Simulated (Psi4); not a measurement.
**HSE06/def2-SVPD (core potential) run of F3La (LaF3)**

Aim: the vertical singlet–triplet gap of F3La (LaF3) at HSE06/def2-SVPD (core potential), from 2 runs. 

The results are computed with Psi4 1.11.

## Step 1: The structure to begin with

The species is F3La (4 atoms), typed as a singlet with charge 0. As SMILES, `[F][La]([F])[F]`. The shape comes from GFN2-xTB, which is rough for such elements, and wasn't checked as a minimum.

Bond lengths: La1–F2 1.971 Å, La1–F3 1.973 Å, La1–F4 1.972 Å. Angles: F2–La1–F3 119.9°, F2–La1–F4 120.0°, F3–La1–F4 119.9°.

## Step 2: Energy and gradient at HSE06/def2-SVPD (core potential)

f3la.xyz reads:

```xyz
4
F3La
La     0.000600    -0.000530     0.024790
F      1.971280    -0.023140     0.003510
F     -0.965190     1.719700    -0.022890
F     -1.006700    -1.696020    -0.005410
```

f3la.py reads:

```python
import psi4

psi4.set_memory('1600 MB')
psi4.set_num_threads(1)
psi4.set_output_file('psi4.out', False)

with open('f3la.xyz') as f:
    atoms = ''.join(f.readlines()[2:])
m = psi4.geometry('0 1\n' + atoms + 'symmetry c1\nno_reorient\nno_com')

psi4.set_options({
    'basis': 'def2-SVPD',
    'puream': True,
    'e_convergence': 1e-09,
    'd_convergence': 1e-08,
    'scf_type': 'pk',
    'dft_radial_points': 99,
    'dft_spherical_points': 590,
})

energy_value, wavefunction = psi4.gradient('HSE06', return_wfn=True)
psi4.oeprop(wavefunction, 'MULLIKEN_CHARGES', 'QUADRUPOLE', 'WIBERG_LOWDIN_INDICES', title='HSE06')
print('gradient / Eh bohr^-1')
print(energy_value.np.round(6))
print(f'energy = {wavefunction.energy():.10f} Eh')
```

Started as:

```sh
$ python f3la.py
```

psi4.out:

```text
Psi4 1.11 release

gradient() will perform analytic gradient computation.

   => Loading Basis Set <=

    Name: DEF2-SVPD
    Role: ORBITAL
    Keyword: BASIS

    !!!  WARNING: ECP capability is in beta. Please check occupations closely.  !!!

         ---------------------------------------------------------
                                   SCF
                              RKS Reference
                        1 Threads,   1525 MiB Core
         ---------------------------------------------------------

  ==> Geometry <==

    Molecular point group: c1
    Full point group: C1

    Geometry (in Angstrom), charge = 0, multiplicity = 1:

       Center              X                  Y                   Z               Mass
    ------------   -----------------  -----------------  -----------------  -----------------
         LA           0.000600000000    -0.000530000000     0.024790000000   138.906356300000
         F            1.971280000000    -0.023140000000     0.003510000000    18.998403162730
         F           -0.965190000000     1.719700000000    -0.022890000000    18.998403162730
         F           -1.006700000000    -1.696020000000    -0.005410000000    18.998403162730

  Running in c1 symmetry.

  Rotational constants: A =      0.15206  B =      0.15194  C =      0.07606 [cm^-1]
  Rotational constants: A =   4558.78208  B =   4554.99762  C =   2280.27865 [MHz]
  Nuclear repulsion =  117.338377584156945

  Charge       = 0
  Multiplicity = 1
  Electrons    = 38
  Nalpha       = 19
  Nbeta        = 19

  ==> Algorithm <==

  SCF Algorithm Type is PK.
  DIIS enabled.
  MOM disabled.
  Fractional occupation disabled.
  Guess Type is SAD.
  Energy threshold   = 1.00e-09
  Density threshold  = 1.00e-08
  Integral threshold = 1.00e-12

  ==> Primary Basis <==

[... 117 lines left out ...]
                        Total Energy        Delta E     RMS |[F,P]|
[... 2 lines left out ...]
   @RKS iter   1:  -330.53855777090371   -4.16886e-01   9.04285e-03 ADIIS/DIIS
[... 1 line left out ...]
   @RKS iter   3:  -330.84063197121321   -1.34204e+00   7.81641e-04 ADIIS/DIIS
[... 1 line left out ...]
   @RKS iter   5:  -330.84285004315416   -1.50720e-04   1.28518e-04 ADIIS/DIIS
[... 1 line left out ...]
   @RKS iter   7:  -330.84291209012849   -1.35982e-06   1.16771e-06 DIIS
[... 1 line left out ...]
   @RKS iter   9:  -330.84291209618323   -1.00812e-09   6.23139e-08 DIIS
[... 1 line left out ...]
   @RKS iter  11:  -330.84291209550094    5.99698e-11   2.36434e-09 DIIS
[... 29 lines left out ...]
    Final Occupation by Irrep:
[... 9 lines left out ...]
    Nuclear Repulsion Energy =            117.3383775841569445
[... 1 line left out ...]
    Two-Electron Energy =                 286.0916261933020337
[... 1 line left out ...]
    Empirical Dispersion Energy =           0.0000000000000000
[... 1 line left out ...]
    Total Energy =                       -330.8429120955009353
[... 15 lines left out ...]
 Dipole Y            :         -0.0019957           -0.0018330           -0.0038287
[... 103 lines left out ...]
    Weights Tolerance      =       1.00E-15
[... 9 lines left out ...]
	total time  =         10 seconds =       0.17 minutes

Properties will be evaluated at   0.000000,   0.000000,   0.000000 [a0]

Properties computed using the HSE06 density matrix

 Multipole Moments:

 ------------------------------------------------------------------------------------
     Multipole            Electronic (a.u.)      Nuclear  (a.u.)        Total (a.u.)
 ------------------------------------------------------------------------------------

 L = 1.  Multiply by 2.5417464519 to convert [e a0] to [Debye]
 Dipole X            :          0.0042966            0.0020976            0.0063942
 Dipole Y            :         -0.0019957           -0.0018330           -0.0038287
 Dipole Z            :          0.0076048            0.0936926            0.1012974
 Magnitude           :                                                    0.1015712

 L = 2.  Multiply by 1.3450342976 to convert [e a0^2] to [Debye ang]
 Quadrupole XX       :       -225.1698227          187.4053296          -37.7644931
 Quadrupole XY       :         -0.0636267            0.0620385           -0.0015882
 Quadrupole XZ       :         -1.1859743            1.1080706           -0.0779037
[... 5 lines of this table left out ...]
 Traceless ZZ        :        133.7527548         -124.9451627            8.8075922

 ------------------------------------------------------------------------------------
  Mulliken Charges: (a.u.)
   Center  Symbol    Alpha    Beta     Spin     Total
       1    LA     4.57300  4.57300  0.00000  1.85400
       2     F     4.80855  4.80855  0.00000 -0.61710
       3     F     4.80939  4.80939  0.00000 -0.61878
       4     F     4.80907  4.80907  0.00000 -0.61813

   Total alpha = 19.00000, Total beta = 19.00000, Total charge =  0.00000

  Wiberg Bond Indices using Orthogonal Lowdin Orbitals:

  Irrep: 1 Size: 4 x 4

                 1                   2                   3                   4

    1     0.00000000000000     1.85879276334632     1.85225158904271     1.85500917069069
    2     1.85879276334632     0.00000000000000     0.06306314973181     0.06314864851139
    3     1.85225158904271     0.06306314973181     0.00000000000000     0.06290354540510
    4     1.85500917069069     0.06314864851139     0.06290354540510     0.00000000000000

  Atomic Valences:

 #  #
 Irrep: 1
      1:    5.566053523079715
      2:    1.985004561589518
      3:    1.978218284179613
      4:    1.981061364607178
```

On the terminal:

```text
gradient / Eh bohr^-1
[[ 0.001473 -0.000695 -0.006641]
 [-0.11128   0.001225  0.001419]
 [ 0.0535   -0.095368  0.002814]
 [ 0.056376  0.094948  0.00202 ]]
energy = -330.8429120955 Eh
```

Wall time 32 s (1 thread of Intel Xeon Platinum 8488C (Sapphire Rapids), shared host); peak memory 0.74 GiB.

## Step 3: The triplet

job.dat reads:

```
memory 1600 mb

molecule {
  0 3
  La     0.000600    -0.000530     0.024790
  F      1.971280    -0.023140     0.003510
  F     -0.965190     1.719700    -0.022890
  F     -1.006700    -1.696020    -0.005410
  symmetry c1
  no_reorient
  no_com
}

set globals {
  reference uks
  puream true
  e_convergence 1e-09
  d_convergence 1e-08
  scf_type pk
  dft_radial_points 99
  dft_spherical_points 590
  maxiter 200
}

gradient('hse06/def2-SVPD')
```

Started as:

```sh
$ psi4 -i job.dat -o job.out -n 1
```

job.out:

```text
Psi4 1.11 release

gradient() will perform analytic gradient computation.

   => Loading Basis Set <=

    Name: DEF2-SVPD
    Role: ORBITAL
    Keyword: BASIS

    !!!  WARNING: ECP capability is in beta. Please check occupations closely.  !!!

         ---------------------------------------------------------
                                   SCF
                              UKS Reference
                        1 Threads,   1525 MiB Core
         ---------------------------------------------------------

  ==> Geometry <==

    Molecular point group: c1
    Full point group: C1

    Geometry (in Angstrom), charge = 0, multiplicity = 3:

       Center              X                  Y                   Z               Mass
    ------------   -----------------  -----------------  -----------------  -----------------
         LA           0.000600000000    -0.000530000000     0.024790000000   138.906356300000
         F            1.971280000000    -0.023140000000     0.003510000000    18.998403162730
         F           -0.965190000000     1.719700000000    -0.022890000000    18.998403162730
         F           -1.006700000000    -1.696020000000    -0.005410000000    18.998403162730

  Running in c1 symmetry.

  Rotational constants: A =      0.15206  B =      0.15194  C =      0.07606 [cm^-1]
  Rotational constants: A =   4558.78208  B =   4554.99762  C =   2280.27865 [MHz]
  Nuclear repulsion =  117.338377584156945

  Charge       = 0
  Multiplicity = 3
  Electrons    = 38
  Nalpha       = 20
  Nbeta        = 18

  ==> Algorithm <==

  SCF Algorithm Type is PK.
  DIIS enabled.
  MOM disabled.
  Fractional occupation disabled.
  Guess Type is SAD.
  Energy threshold   = 1.00e-09
  Density threshold  = 1.00e-08
  Integral threshold = 1.00e-12

  ==> Primary Basis <==

[... 64 lines left out ...]
    Weights Tolerance      =       1.00E-15
[... 57 lines left out ...]
   @UKS iter   3:  -330.52559636105337   -5.76622e-01   4.22368e-03 DIIS/ADIIS
[... 4 lines left out ...]
   @UKS iter   8:  -330.60442699766168   -7.52821e-06   2.76587e-05 DIIS
[... 4 lines left out ...]
   @UKS iter  13:  -330.60443116408612   -1.01409e-07   1.69921e-06 DIIS
[... 4 lines left out ...]
   @UKS iter  18:  -330.60442769579811   -4.56999e-07   1.39992e-06 DIIS
[... 4 lines left out ...]
   @UKS iter  23:  -330.60442017906530   -3.68729e-06   1.78939e-05 DIIS
[... 4 lines left out ...]
   @UKS iter  28:  -330.60441753803741   -4.73760e-07   1.47679e-05 DIIS
[... 4 lines left out ...]
   @UKS iter  33:  -330.60441739652356   -1.07152e-08   1.07710e-05 DIIS
[... 4 lines left out ...]
   @UKS iter  38:  -330.60441805568189   -2.17860e-08   5.43983e-07 DIIS
[... 4 lines left out ...]
   @UKS iter  43:  -330.60441803097410   -5.22164e-10   4.70986e-08 DIIS
[... 12 lines left out ...]
   @S^2 Expected:                2.000000000E+00
[... 49 lines left out ...]
  @UKS Final Energy:  -330.60441801809657
[... 7 lines left out ...]
    Empirical Dispersion Energy =           0.0000000000000000
[... 27 lines left out ...]
 Dipole Z            :         -0.1180165            0.0936926           -0.0243239
[... 26 lines left out ...]
  ==> Basis Set <==

  Basis Set: DEF2-SVPD
    Blend: DEF2-SVPD
    Number of shells: 40
    Number of basis functions: 104
    Number of Cartesian functions: 115
    Spherical Harmonics?: true
    Max angular momentum: 3

  Core potential: DEF2-SVPD
    Number of shells: 4
    Number of ECP primitives: 10
    Number of ECP core electrons: 46
    Max angular momentum: 3

  ==> DirectJKGrad: Integral-Direct SCF Gradients <==

    Gradient:                    1
    J tasked:                  Yes
    K tasked:                  Yes
    wK tasked:                 Yes
    Omega:               1.100E-01
    Integrals threads:           1
    Schwarz Cutoff:          1E-12

  ==> DFT Potential <==

   => LibXC <=

    Version 7.1.2

   => Composite Functional: HSE06 <=

    HSE06 Hyb-GGA Exchange-Correlation Functional

    Deriv               =              1
    GGA                 =           TRUE
    Meta                =          FALSE

    Exchange Hybrid     =           TRUE
    MP2 Hybrid          =          FALSE

   => Exchange Functionals <=

    1.0000   short-range part of the PBE (default w=0 gives PBEh) [omega = 0.1100]
    -0.2500   short-range part of the PBE (default w=0 gives PBEh) [omega = 0.1100]

   => Exact (HF) Exchange <=

    -0.2500            HF,LR [omega = 0.1100]
    0.2500               HF

   => Correlation Functionals <=

    1.0000   Perdew, Burke & Ernzerhof

   => LibXC Density Thresholds  <==

    XC_HYB_GGA_XC_HSE06:  1.00E-15

   => Molecular Quadrature <=

    Radial Scheme          =       TREUTLER
    Pruning Scheme         =           NONE
    Nuclear Scheme         =       TREUTLER

    Blocking Scheme        =         OCTREE
    BS radius alpha        =              1
    Pruning alpha          =              1
    Radial Points          =             99
    Spherical Points       =            590
    Total Points           =         225174
    Total Blocks           =           1706
    Max Points             =            256
    Max Functions          =            102
    Weights Tolerance      =       1.00E-15

  -Total Gradient:
     Atom            X                  Y                   Z
    ------   -----------------  -----------------  -----------------
       1        0.025868512191    -0.015096545194    -0.004204948774
       2       -0.109651125119     0.008680162268     0.000921444018
       3        0.042887561493    -0.091765883617     0.001707456233
       4        0.040962085534     0.098297035893     0.001172869010

	total time  =         11 seconds =       0.18 minutes

    Psi4 run time: 0:01:40.57
```

Wall time 1.7 min (1 thread of Intel Xeon Platinum 8488C (Sapphire Rapids), shared host); peak memory 0.74 GiB.

## Step 4: Results

Level: HSE06/def2-SVPD (core potential).

| quantity | value |
| --- | --- |
| singlet: total energy | -330.84291 Eh |
| singlet: dipole moment | 0.26 D |
| singlet: HOMO energy | -9.19 eV |
| singlet: LUMO energy | -1.93 eV |
| singlet: HOMO–LUMO gap | 7.25 eV |
| singlet: largest force on an atom | 5.723 eV/Å |
| triplet: total energy | -330.60442 Eh |
| triplet: dipole moment | 0.52 D |
| triplet: HOMO energy (highest over α and β) | -3.30 eV |
| triplet: ⟨S²⟩ | 2.008 |
| triplet: largest force on an atom | 5.656 eV/Å |
| vertical energy of the triplet above the singlet | 6.490 eV |

In words: At this shape the triplet lies 6.49 eV (150 kcal/mol) above the singlet. The largest force (singlet) is 5.72 eV/Å: the shape isn't a stationary point for this species at this level. Mulliken charges (singlet) run from -0.62 on F3 to +1.85 on La1; in a basis this large or diffuse they mean little.
